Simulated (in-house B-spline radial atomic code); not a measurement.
# Os³⁺: numerical settings, good and bad

Aim: try Os³⁺ with numerical settings changed, some of them on purpose beyond sense, against a run with standard settings.

Program: in-house B-spline radial atomic code version 1. Level of theory: scalar-relativistic (spin-free one-electron X2C) OLYP, spherical fractional occupations, Fermi nucleus, basis-set limit. These are calculated values, not measurements, unless marked.

### Step 1. Starting point

| Item | Value |
| --- | --- |
| element | osmium (Z = 76) |
| charge | +3 |
| electrons | 73 |
| configuration | [Xe] 4f14 5d5 |
| Hamiltonian | scalar-relativistic (X2C) |
| nucleus | Fermi, rms radius 5.413 fm |

Outer shells as boxes (Hund's rule):

[Xe] 4f14 5d5
```
[Xe] core
4f [↑↓][↑↓][↑↓][↑↓][↑↓][↑↓][↑↓]
5d [↑ ][↑ ][↑ ][↑ ][↑ ]
```

The boxes only draw the filling; these runs are spin-restricted and spherical.

A run counts as converged when the orbital gradient is under the tolerance times 76 hartree (or under the basis's noise floor) and the energy moved by less than 1e-8 hartree times the root of its size. Energy differences under 5e-05 hartree are noise.

The run's settings:

```ini
Z = 76
electrons = 73.0
configuration = [Xe] 4f14 5d5
hamiltonian = x2c
method = optx,lyp
spin_polarised = False
nucleus = fermi
rms_radius = 5.4126
mass_number = 192
atomic_mass = 191.961478765
speed_of_light = 137.035999084
knot_spacing = 0.22
spline_order = 8
gauss_points = 12
box_radius = 16.22
max_iterations = 70
damping = 0.5
damped_steps = 3
diis_vectors = 10
tolerance = 1e-08
start = Thomas-Fermi
```

This reference run was done before. Its total energy is -17259.532070 hartree, and its levels are (the highest eight at most):

| orbital | occupation | energy (eV) | <r> (bohr) |
| --- | --- | --- | --- |
| 3d | 10 | -1989.33 | 0.1761 |
| 4s | 2 | -661.26 | 0.4318 |
| 4p | 6 | -504.10 | 0.4584 |
| 4d | 10 | -303.94 | 0.4887 |
| 5s | 2 | -122.16 | 1.004 |
| 4f | 14 | -83.579 | 0.5547 |
| 5p | 6 | -81.684 | 1.156 |
| 5d | 5 | -34.940 | 1.601 |

### Step 2. Knot spacing (logarithmic) 0.15; spline order 10; cap on iterations 75; number of damped steps 30; number of DIIS vectors 2

The settings differ from step 1 so:

```diff
@@ -11,10 +11,10 @@
 speed_of_light = 137.035999084
-knot_spacing = 0.22
-spline_order = 8
+knot_spacing = 0.15
+spline_order = 10
 gauss_points = 12
 box_radius = 16.22
-max_iterations = 70
+max_iterations = 75
 damping = 0.5
-damped_steps = 3
-diis_vectors = 10
+damped_steps = 30
+diis_vectors = 2
 tolerance = 1e-08
```

Launch:

```sh
$ python run_scf.py task.json out
```

task.json lists these runs, among others, and the program works through them in turn.

From the run's result record (rounded, not every field):

```text
{
  "status": "converged",
  "scf [iteration, energy, orbital gradient]": [
    [1, -17258.023998, 0.387],
    [2, -17259.3723114, 0.0527],
    [3, -17259.5164879, 0.0132],
    [4, -17259.5306414, 0.00412],
    [5, -17259.531909, 0.00178],
    [6, -17259.5320502, 0.000879],
    [7, -17259.5320712, 0.000437],
    [8, -17259.5320749, 0.000213],
    [9, -17259.5320757, 0.000104],
    [10, -17259.5320758, 4.97e-05],
    [11, -17259.5320759, 2.37e-05],
    [12, -17259.5320759, 1.13e-05],
    [13, -17259.5320759, 5.34e-06],
    [14, -17259.5320759, 2.52e-06],
    [15, -17259.5320759, 1.19e-06],
    [16, -17259.5320759, 5.57e-07]
  ],
  "energy [hartree]": {"total": -17259.5320759, "kinetic": 19600.6186235, "nuclear": -43184.3274192, "coulomb": 6674.16557115, "xc": -349.988851337},
  "orbitals [hartree, bohr; first row names the columns]": [
    ["name", "occ", "eps", "<r>"],
    ["1s", 2.0, -2705.9085, 0.016919],
    ["2s", 2.0, -472.41997, 0.074083],
    ["2p", 6.0, -413.17638, 0.066683],
    ["3s", 2.0, -110.87543, 0.19338],
    ["3p", 6.0, -93.377159, 0.19372],
    ["3d", 10.0, -73.106474, 0.17608],
    ["4s", 2.0, -24.300813, 0.43177],
    ["4p", 6.0, -18.525304, 0.45836],
    ["4d", 10.0, -11.169744, 0.48875],
    ["5s", 2.0, -4.4894392, 1.0039],
    ["5p", 6.0, -3.0018496, 1.1555],
    ["4f", 14.0, -3.0714876, 0.5547],
    ["5d", 5.0, -1.2840242, 1.6007]
  ],
  "sum_r [bohr^k]": {"-1": 588.658, "1": 37.10341, "2": 36.84316},
  "energy_minus_base [hartree]": -5.85956877e-06
}
```

Wall time 0.42 s (1 thread, shared host).

energy_minus_base is the energy less that of the reference run.

### Step 3. Knot spacing (logarithmic) 0.15; spline order 5; Gauss points an interval 8; cap on iterations 60; convergence tolerance 0.0001

The run's settings:

```ini
Z = 76
electrons = 73.0
configuration = [Xe] 4f14 5d5
hamiltonian = x2c
method = optx,lyp
spin_polarised = False
nucleus = fermi
rms_radius = 5.4126
mass_number = 192
atomic_mass = 191.961478765
speed_of_light = 137.035999084
knot_spacing = 0.15
spline_order = 5
gauss_points = 8
box_radius = 16.22
max_iterations = 60
damping = 0.5
damped_steps = 3
diis_vectors = 10
tolerance = 0.0001
start = Thomas-Fermi
```

Results of the run:

```text
{
  "status": "converged",
  "scf [iteration, energy, orbital gradient]": [
    [1, -17258.0239849, 0.384],
    [2, -17259.3722957, 0.0508],
    [3, -17259.5164725, 0.0141],
    [4, -17259.5306261, 0.00418],
    [5, -17259.5317838, 0.00194],
    [6, -17259.5319928, 0.000991],
    [7, -17259.5320534, 0.000504],
    [8, -17259.5320604, 4.18e-05],
    [9, -17259.5320605, 6.13e-07]
  ],
  "energy [hartree]": {"total": -17259.5320605, "kinetic": 19600.6186281, "nuclear": -43184.3274141, "coulomb": 6674.16557623, "xc": -349.988850757},
  "orbitals [hartree, bohr; first row names the columns]": [
    ["name", "occ", "eps", "<r>"],
    ["1s", 2.0, -2705.9085, 0.016919],
    ["2s", 2.0, -472.41997, 0.074083],
    ["2p", 6.0, -413.17638, 0.066683],
    ["3s", 2.0, -110.87543, 0.19338],
    ["3p", 6.0, -93.377159, 0.19372],
    ["3d", 10.0, -73.106474, 0.17608],
    ["4s", 2.0, -24.300812, 0.43177],
    ["4p", 6.0, -18.525303, 0.45836],
    ["4d", 10.0, -11.169744, 0.48875],
    ["5s", 2.0, -4.4894384, 1.0039],
    ["5p", 6.0, -3.001849, 1.1555],
    ["4f", 14.0, -3.0714872, 0.5547],
    ["5d", 5.0, -1.2840239, 1.6007]
  ],
  "sum_r [bohr^k]": {"-1": 588.658, "1": 37.10341, "2": 36.84315},
  "energy_minus_base [hartree]": 9.48807065e-06
}
```

Run time: 0.28 s. Hardware: 1 thread, shared host.

### Step 4. Cap on iterations 60; damping (share of the old matrix) 0.95; number of damped steps 1; convergence tolerance 1e-13

The run's settings:

```ini
Z = 76
electrons = 73.0
configuration = [Xe] 4f14 5d5
hamiltonian = x2c
method = optx,lyp
spin_polarised = False
nucleus = fermi
rms_radius = 5.4126
mass_number = 192
atomic_mass = 191.961478765
speed_of_light = 137.035999084
knot_spacing = 0.22
spline_order = 8
gauss_points = 12
box_radius = 16.22
max_iterations = 60
damping = 0.95
damped_steps = 1
diis_vectors = 10
tolerance = 1e-13
start = Thomas-Fermi
```

Results of the run:

```text
{
  "status": "converged",
  "scf [iteration, energy, orbital gradient]": [
    [1, -17258.0230306, 0.563],
    [2, -17259.3721957, 0.072],
    [3, -17259.470406, 0.044],
    [4, -17259.5255785, 0.0177],
    [5, -17259.5320398, 0.0014],
    [6, -17259.5320688, 0.000285],
    [7, -17259.53207, 9.35e-06],
    [8, -17259.53207, 1.47e-06],
    [9, -17259.53207, 7.69e-08]
  ],
  "energy [hartree]": {"total": -17259.53207, "kinetic": 19600.6187786, "nuclear": -43184.3276503, "coulomb": 6674.16563988, "xc": -349.988838227},
  "orbitals [hartree, bohr; first row names the columns]": [
    ["name", "occ", "eps", "<r>"],
    ["1s", 2.0, -2705.9085, 0.016919],
    ["2s", 2.0, -472.41996, 0.074083],
    ["2p", 6.0, -413.17638, 0.066683],
    ["3s", 2.0, -110.87543, 0.19338],
    ["3p", 6.0, -93.377157, 0.19372],
    ["3d", 10.0, -73.106472, 0.17608],
    ["4s", 2.0, -24.300811, 0.43177],
    ["4p", 6.0, -18.525303, 0.45836],
    ["4d", 10.0, -11.169744, 0.48875],
    ["5s", 2.0, -4.4894389, 1.0039],
    ["5p", 6.0, -3.0018492, 1.1555],
    ["4f", 14.0, -3.0714878, 0.5547],
    ["5d", 5.0, -1.2840241, 1.6007]
  ],
  "sum_r [bohr^k]": {"-1": 588.658, "1": 37.10341, "2": 36.84316},
  "energy_minus_base [hartree]": -3.56521923e-10
}
```

Wall time 0.19 s (1 thread, shared host).

### Step 5. Box radius 4.87; cap on iterations 50; number of damped steps 30

The settings differ from step 4 so:

```diff
@@ -14,8 +14,8 @@
 gauss_points = 12
-box_radius = 16.22
-max_iterations = 60
-damping = 0.95
-damped_steps = 1
+box_radius = 4.87
+max_iterations = 50
+damping = 0.5
+damped_steps = 30
 diis_vectors = 10
-tolerance = 1e-13
+tolerance = 1e-08
 start = Thomas-Fermi
```

Results of the run:

```text
{
  "status": "converged",
  "warnings": ["5p reaches the box edge", "5d reaches the box edge"],
  "scf [iteration, energy, orbital gradient]": [
    [1, -17258.1931328, 0.563],
    [2, -17259.4071668, 0.0594],
    [3, -17259.5149113, 0.0185],
    [4, -17259.5251238, 0.00567],
    [5, -17259.5260601, 0.00258],
    [6, -17259.5261677, 0.00128],
    [7, -17259.5261839, 0.000629],
    [8, -17259.5261867, 0.000306],
    [9, -17259.5261873, 0.000148],
    [10, -17259.5261874, 7.1e-05],
    [11, -17259.5261874, 3.39e-05],
    [12, -17259.5261874, 1.61e-05],
    [13, -17259.5261874, 7.65e-06],
    [14, -17259.5261874, 3.62e-06],
    [15, -17259.5261874, 1.71e-06],
    [16, -17259.5261874, 8.07e-07],
    [17, -17259.5261874, 3.8e-07]
  ],
  "energy [hartree]": {"total": -17259.5261874, "kinetic": 19600.6789459, "nuclear": -43184.9192492, "coulomb": 6674.71395051, "xc": -349.999834722},
  "orbitals [hartree, bohr; first row names the columns]": [
    ["name", "occ", "eps", "<r>"],
    ["1s", 2.0, -2705.9007, 0.016919],
    ["2s", 2.0, -472.41205, 0.074083],
    ["2p", 6.0, -413.16846, 0.066683],
    ["3s", 2.0, -110.86768, 0.19338],
    ["3p", 6.0, -93.369414, 0.19372],
    ["3d", 10.0, -73.098701, 0.17608],
    ["4s", 2.0, -24.293156, 0.43177],
    ["4p", 6.0, -18.517651, 0.45836],
    ["4d", 10.0, -11.162097, 0.48875],
    ["5s", 2.0, -4.4823122, 1.004],
    ["5p", 6.0, -2.9951248, 1.1558],
    ["4f", 14.0, -3.0639028, 0.55474],
    ["5d", 5.0, -1.2774523, 1.5913]
  ],
  "sum_r [bohr^k]": {"-1": 588.6658, "1": 37.05887, "2": 36.58926},
  "energy_minus_base [hartree]": 0.00588258347
}
```

It took 0.22 s on 1 thread, shared host.

It converged, but the warnings show orbitals that are unbound or carry amplitude at the edge of the box (from a small box or a coarse basis), so the numbers can't be trusted as the atom's.

### Step 6. Knot spacing (logarithmic) 2; spline order 7; Gauss points an interval 5; cap on iterations 50; number of damped steps 0

The settings differ from step 5 so:

```diff
@@ -11,9 +11,9 @@
 speed_of_light = 137.035999084
-knot_spacing = 0.22
-spline_order = 8
-gauss_points = 12
-box_radius = 4.87
+knot_spacing = 2.0
+spline_order = 7
+gauss_points = 5
+box_radius = 16.22
 max_iterations = 50
 damping = 0.5
-damped_steps = 30
+damped_steps = 0
 diis_vectors = 10
```

Results of the run:

```text
{
  "status": "converged",
  "warnings": ["1s reaches the box edge", "2s reaches the box edge", "2p reaches the box edge", "3s reaches the box edge", "3p reaches the box edge", "3d reaches the box edge", "4s reaches the box edge", "4p reaches the box edge", "4d reaches the box edge", "5s reaches the box edge", "5p reaches the box edge", "4f reaches the box edge", "5d reaches the box edge"],
  "scf [iteration, energy, orbital gradient]": [
    [1, -14041.8110577, 9.47],
    [2, -14128.1824572, 2.07],
    [3, -14130.713054, 0.0892],
    [4, -14130.7221508, 0.00736],
    [5, -14130.722263, 0.000525],
    [6, -14130.7222648, 2.08e-05],
    [7, -14130.7222648, 3.72e-07]
  ],
  "energy [hartree]": {"total": -14130.7222648, "kinetic": 13433.2862747, "nuclear": -32240.2939736, "coulomb": 4932.75351539, "xc": -256.468081254},
  "orbitals [hartree, bohr; first row names the columns]": [
    ["name", "occ", "eps", "<r>"],
    ["1s", 2.0, -2319.2045, 0.045897],
    ["2s", 2.0, -301.12832, 0.22934],
    ["2p", 6.0, -344.49707, 0.15569],
    ["3s", 2.0, -48.054618, 0.59434],
    ["3p", 6.0, -50.458828, 0.54375],
    ["3d", 10.0, -103.35621, 0.18073],
    ["4s", 2.0, -8.5844656, 1.1362],
    ["4p", 6.0, -8.1996081, 1.1065],
    ["4d", 10.0, -21.056477, 0.54482],
    ["5s", 2.0, -1.8987164, 2.0606],
    ["5p", 6.0, -1.6877616, 2.0714],
    ["4f", 14.0, -16.397809, 0.47873],
    ["5d", 5.0, -3.720783, 1.1883]
  ],
  "sum_r [bohr^k]": {"-1": 430.7726, "1": 51.29622, "2": 76.50912},
  "energy_minus_base [hartree]": 3128.80981
}
```

Run time: 0.05 s. Hardware: 1 thread, shared host.

It converged, but the warnings show orbitals that are unbound or carry amplitude at the edge of the box (from a small box or a coarse basis), so the numbers can't be trusted as the atom's.

### Step 7. Configuration [Xe] 4f14 5d5 7s2 7p6

The run's settings:

```ini
Z = 76
electrons = 81.0
configuration = [Xe] 4f14 5d5 7s2 7p6
hamiltonian = x2c
method = optx,lyp
spin_polarised = False
nucleus = fermi
rms_radius = 5.4126
mass_number = 192
atomic_mass = 191.961478765
speed_of_light = 137.035999084
knot_spacing = 0.22
spline_order = 8
gauss_points = 12
box_radius = 16.22
max_iterations = 75
damping = 0.5
damped_steps = 3
diis_vectors = 10
tolerance = 1e-08
start = Thomas-Fermi
```

Results of the run:

```text
{
  "status": "converged",
  "warnings": ["7s has a positive eigenvalue: unbound, held by the box", "7p has a positive eigenvalue: unbound, held by the box"],
  "scf [iteration, energy, orbital gradient]": [
    [1, -17258.673712, 0.568],
    [2, -17257.9988466, 0.227],
    [3, -17259.4168634, 0.0937],
    [4, -17259.5589913, 0.0213],
    [5, -17259.5483923, 0.0336],
    [6, -17259.5711293, 0.0029],
    [7, -17259.5712158, 0.000781],
    [8, -17259.5711609, 0.000716],
    [9, -17259.5712737, 9.58e-05],
    [10, -17259.5712742, 1.87e-05],
    [11, -17259.5712743, 6.08e-06],
    [12, -17259.5712743, 1.85e-06],
    [13, -17259.5712743, 3.23e-07]
  ],
  "energy [hartree]": {"total": -17259.5712743, "kinetic": 19601.5492428, "nuclear": -43258.2401794, "coulomb": 6747.83065678, "xc": -350.710994438},
  "orbitals [hartree, bohr; first row names the columns]": [
    ["name", "occ", "eps", "<r>"],
    ["1s", 2.0, -2704.9373, 0.016919],
    ["2s", 2.0, -471.45049, 0.074083],
    ["2p", 6.0, -412.20679, 0.066683],
    ["3s", 2.0, -109.90661, 0.19338],
    ["3p", 6.0, -92.408326, 0.19372],
    ["3d", 10.0, -72.137649, 0.17608],
    ["4s", 2.0, -23.332295, 0.43177],
    ["4p", 6.0, -17.556829, 0.45836],
    ["4d", 10.0, -10.201374, 0.48876],
    ["5s", 2.0, -3.5228584, 1.0042],
    ["5p", 6.0, -2.0363493, 1.1567],
    ["4f", 14.0, -2.10339, 0.55482],
    ["5d", 5.0, -0.32440917, 1.6098],
    ["7s", 2.0, 0.32240216, 7.7249],
    ["7p", 6.0, 0.35249722, 10.166]
  ],
  "sum_r [bohr^k]": {"-1": 589.6309, "1": 113.6051, "2": 834.4345},
  "energy_minus_base [hartree]": -0.039204268
}
```

Wall time 0.23 s (1 thread, shared host).

It converged, but the warnings show orbitals that are unbound or carry amplitude at the edge of the box (from a small box or a coarse basis), so the numbers can't be trusted as the atom's.

### Step 8. Results

| run | outcome | iterations | energy less the reference (hartree) |
| --- | --- | --- | --- |
| reference | converged | 9 | 0 |
| knot spacing (logarithmic) 0.15; spline order 10; cap on iterations 75; number of damped steps 30; number of DIIS vectors 2 | converged | 16 | below noise |
| knot spacing (logarithmic) 0.15; spline order 5; Gauss points an interval 8; cap on iterations 60; convergence tolerance 0.0001 | converged | 9 | below noise |
| cap on iterations 60; damping (share of the old matrix) 0.95; number of damped steps 1; convergence tolerance 1e-13 | converged | 9 | below noise |
| box radius 4.87; cap on iterations 50; number of damped steps 30 | converged | 17 | +0.00588 |
| knot spacing (logarithmic) 2; spline order 7; Gauss points an interval 5; cap on iterations 50; number of damped steps 0 | converged | 7 | +3.13e+03 |
| Configuration [Xe] 4f14 5d5 7s2 7p6 | converged | 13 | other system or model |

Of 6 changed inputs, 3 gave the reference energy within 5e-05 hartree, 2 converged to another value and 1 changed the system or the model. The worst converged miss is +3.13e+03 hartree (knot spacing (logarithmic) 2; spline order 7; Gauss points an interval 5; cap on iterations 50; number of damped steps 0): that the iterations converge says nothing of the basis, the quadrature or the box.
